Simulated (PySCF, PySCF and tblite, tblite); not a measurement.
# C₇H₁₀O₃: conformers and averaged spectra, part 4 of 4

PySCF and tblite. Atoms count from 0. The steps go on from the part before.

### Step 14. Couplings, conformer 3: B3LYP/6-31G*+pcJ-1

What the job is given:

```
{"job": {"xc": "B3LYP", "basis": {"default": "6-31G*", "H": "pcJ-1"}, "nuclei": ["H", "F", "P", "Si", "B"], "kind": "j"}, "charge": 0, "multiplicity": 1}
C      2.547694     0.869709     0.200816
C      1.402005     0.539739     0.765184
C      0.160840     0.060232     0.060530
C      0.311706    -0.027229    -1.457424
C     -1.008691     0.985329     0.425421
O     -2.259143     0.469036    -0.008597
C     -2.494209    -0.843331    -0.104045
O     -3.559942    -1.233629    -0.472178
O     -1.527217    -1.717894     0.190469
C     -0.241986    -1.305655     0.633983
H      2.711940     0.825202    -0.860852
H      3.381611     1.202957     0.793936
H      1.298071     0.605770     1.841131
H      1.103833    -0.724272    -1.719009
H     -0.613155    -0.377145    -1.911828
H      0.544899     0.950733    -1.870961
H     -1.050672     1.137862     1.511539
H     -0.912827     1.959648    -0.060610
H     -0.243244    -1.273996     1.731115
H      0.443341    -2.092386     0.308344
```

The log of the run:

```text
coarse grid: 17064 points
cycle   1  E = -498.2493312671  dE =  1.799e+00  |g| = 1.129e+00  |ddm| = 4.136e+00
cycle   2  E = -497.6683527817  dE =  5.810e-01  |g| = 2.062e+00  |ddm| = 2.452e+00
cycle   3  E = -498.4656239882  dE = -7.973e-01  |g| = 4.095e-01  |ddm| = 1.887e+00
cycle   4  E = -498.4983956992  dE = -3.277e-02  |g| = 9.886e-02  |ddm| = 3.773e-01
cycle   5  E = -498.4999356427  dE = -1.540e-03  |g| = 3.046e-02  |ddm| = 7.917e-02
cycle   6  E = -498.5001528856  dE = -2.172e-04  |g| = 7.404e-03  |ddm| = 3.291e-02
cycle   7  E = -498.5001631037  dE = -1.022e-05  |g| = 2.999e-03  |ddm| = 8.461e-03
cycle   8  E = -498.5001651790  dE = -2.075e-06  |g| = 9.285e-04  |ddm| = 3.159e-03
final grid: 165800 points
cycle   9  E = -498.4191388991  dE = -6.906e-05  |g| = 8.140e-03  |ddm| = 4.033e-02
cycle  10  E = -498.4191272799  dE =  1.162e-05  |g| = 1.095e-02  |ddm| = 1.628e-02
cycle  11  E = -498.4191549540  dE = -2.767e-05  |g| = 2.322e-03  |ddm| = 1.017e-02
cycle  12  E = -498.4191559646  dE = -1.011e-06  |g| = 4.543e-04  |ddm| = 1.954e-03
cycle  13  E = -498.4191560002  dE = -3.561e-08  |g| = 1.646e-04  |ddm| = 4.881e-04
cycle  14  E = -498.4191560055  dE = -5.321e-09  |g| = 4.092e-05  |ddm| = 1.460e-04
cycle  15  E = -498.4191560058  dE = -3.151e-10  |g| = 1.514e-05  |ddm| = 4.295e-05
converged SCF energy = -498.4191560058

Indirect spin-spin couplings (Hz)
  i      j    bonds     total        FC       PSO       DSO        SD
 10 H   11 H    2     -1.267    -0.584     2.704    -3.387         -
 10 H   12 H    3     16.954    18.522     1.563    -3.130         -
 10 H   13 H    5      0.516    -0.128    -1.481     2.125         -
 10 H   14 H    5     -0.287    -0.055     0.609    -0.841         -
 10 H   15 H    5      0.516    -0.125    -1.476     2.117         -
 10 H   16 H    5     -0.290     0.045     0.712    -1.047         -
 10 H   18 H    5     -0.290     0.044     0.711    -1.045         -
 11 H   12 H    3     12.222    12.682    -0.030    -0.430         -
 11 H   13 H    5     -0.273     0.075     0.593    -0.941         -
 11 H   14 H    5     -0.476    -0.001     0.993    -1.469         -
 11 H   15 H    5     -0.274     0.074     0.592    -0.940         -
 11 H   16 H    5     -0.164     0.029     0.423    -0.617         -
 11 H   18 H    5     -0.164     0.030     0.423    -0.617         -
 12 H   13 H    4     -0.885    -0.381     0.985    -1.488         -
 12 H   14 H    4      1.029     1.532     1.243    -1.746         -
 12 H   15 H    4     -0.882    -0.380     0.982    -1.484         -
 12 H   16 H    4      0.527    -0.199    -1.378     2.104         -
 12 H   17 H    4     -0.273    -0.203     0.358    -0.428         -
 12 H   18 H    4      0.528    -0.195    -1.372     2.096         -
 12 H   19 H    4     -0.274    -0.202     0.363    -0.436         -
 13 H   14 H    2    -14.572   -14.319     1.623    -1.876         -
 13 H   15 H    2    -13.211   -12.867     1.821    -2.165         -
 13 H   16 H    4      2.320     2.825     1.280    -1.786         -
 13 H   17 H    4     -0.245     0.139     1.003    -1.388         -
 13 H   18 H    4     -0.230     0.165     0.900    -1.295         -
 13 H   19 H    4      0.362    -0.211    -1.252     1.825         -
 14 H   15 H    2    -14.566   -14.313     1.623    -1.876         -
 14 H   16 H    4     -0.839    -0.319     1.133    -1.653         -
 14 H   17 H    4     -0.211    -0.239    -0.048     0.077         -
 14 H   18 H    4     -0.841    -0.321     1.133    -1.653         -
 14 H   19 H    4     -0.212    -0.239    -0.045     0.073         -
 15 H   16 H    4     -0.232     0.163     0.900    -1.295         -
 15 H   17 H    4      0.362    -0.211    -1.250     1.823         -
 15 H   18 H    4      2.317     2.822     1.280    -1.785         -
 15 H   19 H    4     -0.246     0.138     1.003    -1.387         -
 16 H   17 H    2    -11.898   -11.657     1.360    -1.601         -
 16 H   18 H    4      0.602     0.015    -1.249     1.836         -
 16 H   19 H    4     -0.302     0.158     1.071    -1.531         -
 17 H   18 H    4     -0.302     0.158     1.071    -1.531         -
 17 H   19 H    4      3.490     4.034     1.356    -1.900         -
 18 H   19 H    2    -11.912   -11.672     1.359    -1.600         -
```

It took 44 s on 1 thread of AMD EPYC 7B13, shared host; peak memory 1.2 GiB.

In short: HOMO -7.52 eV, LUMO -0.30 eV; dipole 5.90 D.

### Step 15. Couplings, conformer 4: B3LYP/6-31G*+pcJ-1

What the job is given:

```
{"job": {"xc": "B3LYP", "basis": {"default": "6-31G*", "H": "pcJ-1"}, "nuclei": ["H", "F", "P", "Si", "B"], "kind": "j"}, "charge": 0, "multiplicity": 1}
C     -1.462764     1.034440    -1.723115
C     -0.432795     0.386759    -1.214019
C     -0.193965     0.083864     0.245025
C     -1.292033     0.609021     1.164474
C      1.162962     0.665040     0.666961
O      2.252416     0.050421    -0.005963
C      2.210594    -1.219546    -0.421457
O      3.151768    -1.696001    -0.978756
O      1.105904    -1.948531    -0.233267
C     -0.039940    -1.432582     0.428747
H     -2.266406     1.426680    -1.125187
H     -1.539977     1.199431    -2.783853
H      0.342292     0.018213    -1.874173
H     -1.371135     1.689105     1.076402
H     -2.246788     0.160523     0.903865
H     -1.069639     0.364670     2.200707
H      1.234271     1.728403     0.422735
H      1.305258     0.541175     1.748452
H     -0.889007    -1.973971     0.002796
H      0.033836    -1.676435     1.496590
```

The log of the run:

```text
coarse grid: 17064 points
cycle   1  E = -498.2466791312  dE =  1.801e+00  |g| = 1.131e+00  |ddm| = 4.140e+00
cycle   2  E = -497.6662145115  dE =  5.805e-01  |g| = 2.066e+00  |ddm| = 2.445e+00
cycle   3  E = -498.4640375984  dE = -7.978e-01  |g| = 4.094e-01  |ddm| = 1.874e+00
cycle   4  E = -498.4967973773  dE = -3.276e-02  |g| = 9.866e-02  |ddm| = 3.805e-01
cycle   5  E = -498.4983289410  dE = -1.532e-03  |g| = 3.096e-02  |ddm| = 7.654e-02
cycle   6  E = -498.4985519110  dE = -2.230e-04  |g| = 6.632e-03  |ddm| = 3.051e-02
cycle   7  E = -498.4985611070  dE = -9.196e-06  |g| = 2.088e-03  |ddm| = 6.798e-03
final grid: 165800 points
cycle   8  E = -498.4179727671  dE = -6.390e-05  |g| = 9.004e-03  |ddm| = 3.957e-02
cycle   9  E = -498.4179537236  dE =  1.904e-05  |g| = 1.299e-02  |ddm| = 1.907e-02
cycle  10  E = -498.4179917896  dE = -3.807e-05  |g| = 2.533e-03  |ddm| = 1.220e-02
cycle  11  E = -498.4179930084  dE = -1.219e-06  |g| = 4.481e-04  |ddm| = 2.058e-03
cycle  12  E = -498.4179930436  dE = -3.520e-08  |g| = 1.727e-04  |ddm| = 5.147e-04
cycle  13  E = -498.4179930496  dE = -5.999e-09  |g| = 4.086e-05  |ddm| = 1.588e-04
cycle  14  E = -498.4179930499  dE = -3.056e-10  |g| = 1.431e-05  |ddm| = 4.066e-05
converged SCF energy = -498.4179930499

Indirect spin-spin couplings (Hz)
  i      j    bonds     total        FC       PSO       DSO        SD
 10 H   11 H    2     -0.846    -0.187     2.685    -3.345         -
 10 H   12 H    3     17.321    18.825     1.459    -2.963         -
 10 H   13 H    5      0.527    -0.106    -1.458     2.092         -
 10 H   14 H    5      0.527    -0.106    -1.457     2.090         -
 10 H   15 H    5     -0.291    -0.020     0.694    -0.965         -
 10 H   17 H    5     -0.443    -0.179     0.645    -0.909         -
 10 H   19 H    5     -0.442    -0.178     0.645    -0.909         -
 11 H   12 H    3     12.589    12.964    -0.190    -0.185         -
 11 H   13 H    5     -0.262     0.086     0.603    -0.952         -
 11 H   14 H    5     -0.262     0.086     0.604    -0.952         -
 11 H   15 H    5     -0.480     0.014     1.042    -1.535         -
 11 H   17 H    5     -0.177     0.243     0.924    -1.344         -
 11 H   19 H    5     -0.177     0.243     0.924    -1.344         -
 12 H   13 H    4     -0.905    -0.429     0.928    -1.404         -
 12 H   14 H    4     -0.906    -0.429     0.929    -1.405         -
 12 H   15 H    4      1.031     1.531     1.250    -1.750         -
 12 H   17 H    4     -0.646    -0.161     1.149    -1.635         -
 12 H   19 H    4     -0.649    -0.163     1.149    -1.635         -
 13 H   14 H    2    -14.147   -13.763     1.901    -2.285         -
 13 H   15 H    2    -14.167   -13.788     1.869    -2.248         -
 13 H   16 H    4      0.269    -0.171    -0.938     1.378         -
 13 H   17 H    4     -0.153    -0.200    -0.002     0.049         -
 13 H   18 H    4     -0.868    -0.479     1.019    -1.409         -
 13 H   19 H    4     -0.304     0.051     0.950    -1.305         -
 14 H   15 H    2    -14.165   -13.787     1.869    -2.248         -
 14 H   16 H    4     -0.869    -0.479     1.020    -1.410         -
 14 H   17 H    4     -0.303     0.052     0.950    -1.304         -
 14 H   18 H    4      0.270    -0.171    -0.940     1.380         -
 14 H   19 H    4     -0.152    -0.200    -0.003     0.051         -
 15 H   16 H    4     -0.330    -0.214     0.369    -0.485         -
 15 H   17 H    4      0.465    -0.188    -1.408     2.061         -
 15 H   18 H    4     -0.329    -0.213     0.370    -0.486         -
 15 H   19 H    4      0.465    -0.188    -1.406     2.059         -
 16 H   17 H    2    -11.577   -11.324     1.366    -1.619         -
 16 H   18 H    4      3.323     3.861     1.354    -1.893         -
 16 H   19 H    4     -0.396     0.071     1.072    -1.539         -
 17 H   18 H    4     -0.397     0.070     1.072    -1.539         -
 17 H   19 H    4      0.414    -0.141    -1.228     1.784         -
 18 H   19 H    2    -11.591   -11.338     1.365    -1.618         -
```

Wall time 44 s (1 thread of AMD EPYC 7B13, shared host); peak memory 1.2 GiB.

This run: HOMO -7.53 eV, LUMO -0.02 eV; dipole 5.88 D.

### Step 16. Boltzmann average: properties at KT3/pcSseg-1 in tetrahydrofuran

What the job is given:

```
{"job": {"study": "conf", "smiles": "C=CC1(C)COC(=O)OC1", "search": {"seed": 5196, "n_embed": 90, "ff_keep": 18, "window": 3.0, "nmax": 4, "temps": [250, 273.15, 298.15, 323.15, 373.15], "t_ref": 298.15, "order": 0.002}, "level": {"nmr": {"xc": "KT3", "basis": "pcSseg-1", "solvent": "tetrahydrofuran"}, "sp": {"xc": "B3LYP", "basis": "def2-SVP", "solvent": "tetrahydrofuran"}, "j": {"xc": "B3LYP", "basis": {"default": "6-31G*", "H": "pcJ-1"}, "nuclei": ["H", "F", "P", "Si", "B"]}}, "kind": "conf"}, "charge": 0, "multiplicity": 1}
C     -0.985803    -2.015118     0.032572
C     -1.050173    -0.755183     0.417941
C     -0.318275     0.418548    -0.186628
C     -1.316942     1.528794    -0.518717
C      0.495693     0.052661    -1.426778
O      1.585461    -0.813021    -1.130158
C      2.149437    -0.867433     0.079840
O      3.020572    -1.653661     0.295207
O      1.735830    -0.044653     1.049189
C      0.721232     0.922670     0.822711
H     -0.378806    -2.353749    -0.789316
H     -1.544943    -2.778005     0.546860
H     -1.666412    -0.480567     1.264782
H     -0.808368     2.400458    -0.924033
H     -2.035872     1.172815    -1.252398
H     -1.855444     1.829002     0.376520
H     -0.110733    -0.475973    -2.166847
H      0.894998     0.963130    -1.891725
H      0.278293     1.110499     1.804193
H      1.185107     1.849465     0.460462
```

The log of the run:

```text
conformer  sym    E(xTB)   E(DFT)   G(298.15 K)  weight  dipole/D
    1     C1      0.000    0.000    0.000   0.7032    7.427
    2     C1      0.411    1.278    1.059   0.1177    7.168
    3     Cs      0.548    0.605    1.026   0.1244    7.156
    4     Cs      0.799    1.262    1.512   0.0548    7.328

mean shielding (ppm) by class
class atoms           250 K   273.15 K   298.15 K   323.15 K   373.15 K
  0 C  0             72.546     72.608     72.673     72.736      72.85
  1 C  1             48.203     48.252     48.299     48.339     48.404
  2 C  2            145.648    145.692    145.736    145.777    145.851
  3 C  3            164.774      164.8    164.822    164.839    164.861
  4 C  4,9          108.168    108.129     108.09    108.056    107.998
  5 O  5,8          176.407    176.574    176.741    176.894    177.158
  6 C  6             42.053     42.059     42.064     42.069     42.076
  7 O  7             53.147     53.134     53.123     53.114       53.1
  8 H  10            26.173     26.186     26.199     26.212     26.234
  9 H  11            26.247      26.25     26.254     26.258     26.264
 10 H  12            25.768     25.764      25.76     25.756      25.75
 11 H  13,14,15      30.634     30.626     30.618     30.611       30.6
 12 H  16,18         27.223      27.22     27.216     27.214     27.209
 13 H  17,19         27.188     27.194       27.2     27.206     27.214
```

The search (ETKDG and KDG, MMFF94s, GFN2-xTB) embedded 90 structures, kept 7 distinct ones after the force field and 4 after xTB; 4 were carried on (window 3.0 kcal/mol at the search's own energies). Energies: B3LYP/def2-SVP in tetrahydrofuran with D3(BJ).

The conformers at 298 K:

```tsv
no.	group	mirror pair	ΔE xTB	ΔE DFT	ΔG	weight (%)	μ (D)	C0–C1–C2–C3 (°)	A, B, C (GHz)
1	C1	yes	0.00	0.00	0.00	70.3	7.43	128	2.19, 1.17, 1.05
2	C1	yes	0.41	1.28	1.06	11.8	7.17	-111	2.98, 0.93, 0.87
3	Cs	no	0.55	0.60	1.03	12.4	7.16	0	3.28, 0.89, 0.84
4	Cs	no	0.80	1.26	1.51	5.5	7.33	0	2.43, 0.99, 0.95
```

Energies in kcal/mol. ΔG holds xTB vibrations and rotation, symmetry numbers and mirror pairs.

Weights (%) by temperature:

```tsv
no.	250 K	273 K	298 K	323 K	373 K
1	76.2	73.3	70.3	67.7	63.1
3	11.2	11.9	12.4	12.9	13.5
2	8.5	10.1	11.8	13.3	16.1
4	4.0	4.8	5.5	6.1	7.3
```

How the weights hang on the way they are made:

```tsv
scheme	1	3	2	4	mean μ (D)
DFT free energy	70	12	12	5	7.36
DFT energy, symmetry counted	74	13	9	4	7.37
DFT energy alone	63	23	7	7	7.34
xTB energy, symmetry counted	55	11	27	7	7.32
xTB free energy	48	9	35	8	7.30
lowest conformer only	100	0	0	0	7.43
equal weights	25	25	25	25	7.27
conformers found from three starts alone	0	0	100	0	7.17
```

Shifts against references run at the same level (13C TMS 185.4, 1H TMS 31.74 ppm of shielding), by class of atoms, at 298 K:

```tsv
atoms	environment	no. 1	no. 3	no. 2	average
C6	carbonate carbon	143.4	142.9	143.3	143.3
C1	alkene CH	137.7	134.4	136.8	137.1
C0	terminal =CH2 carbon	113.0	115.0	110.0	112.7
C4, C9	sp3 CH2 bonded to O	76.9	78.2	77.5	77.3
C2	allylic quaternary sp3 carbon	40.0	39.9	38.2	39.7
C3	methyl carbon	21.1	17.3	22.8	20.6
H12	hydrogen on an alkene CH	5.96	5.81	5.92	5.98
H10	hydrogen on a terminal =CH2 carbon	5.65	5.56	4.98	5.54
H11	hydrogen on a terminal =CH2 carbon	5.51	5.53	5.30	5.49
H17, H19	hydrogen on an sp3 CH2 bonded to O	4.63	4.09	4.41	4.54
H16, H18	hydrogen on an sp3 CH2 bonded to O	4.49	4.69	4.70	4.53
H13, H14, H15	hydrogen on a methyl carbon	1.04	1.40	1.37	1.12
O7	carbonate carbonyl oxygen	53.3 (σ)	51.8 (σ)	53.2 (σ)	53.1 (σ)
O5, O8	carbonate alkoxy oxygen	175.2 (σ)	179.2 (σ)	182.0 (σ)	176.7 (σ)
```

Couplings (Hz, B3LYP/6-31G*+pcJ-1; one pair named for each class), from conformers that hold 100 % of the weight:

```tsv
pair	bonds	no. 1	no. 3	no. 2	average
H13–H14	2	-14.1	-14.1	-14.1	-14.1
H16–H17	2	-11.7	-11.9	-11.4	-11.7
H10–H11	2	-1.9	-1.3	-1.4	-1.7
H10–H12	3	17.4	16.9	17.6	17.4
H11–H12	3	12.4	12.2	12.6	12.4
H16–H18	4	3.6	0.6	0.6	2.9
H17–H19	4	0.6	3.5	3.5	1.3
```

Effective distances for nuclear Overhauser effects, ⟨r⁻⁶⟩^(−1/6) over all pairs of two classes (Å): H10···H11 1.82; H16···H17 1.99; H11···H12 2.41; H10···H16 2.71; H12···H16 2.79; H13···H17 2.81; H12···H13 2.92; H10···H12 3.06.

### Step 17. Outcome

The summary covers parts 1 to 4.

| quantity | value |
| --- | --- |
| conformers | 4; the first in weight is no. 1 (C1), 70 % at 298 K |
| root-mean-square dipole | 7.36 D |
| averaged 13C shifts (KT3/pcSseg-1 in tetrahydrofuran) | 143.3, 137.1, 112.7, 77.3, 39.7, 20.6 ppm |
| averaged 1H shifts (KT3/pcSseg-1 in tetrahydrofuran) | 5.98, 5.54, 5.49, 4.54, 4.53, 1.12 ppm |

In words: At 298 K conformer 1 holds 70 % of the ensemble (76 % at 250 K, 63 % at 373 K). Among conformers over 5 %, H12 differs by 0.92 ppm, while the average moves by 0.02 ppm from 250 to 373 K.
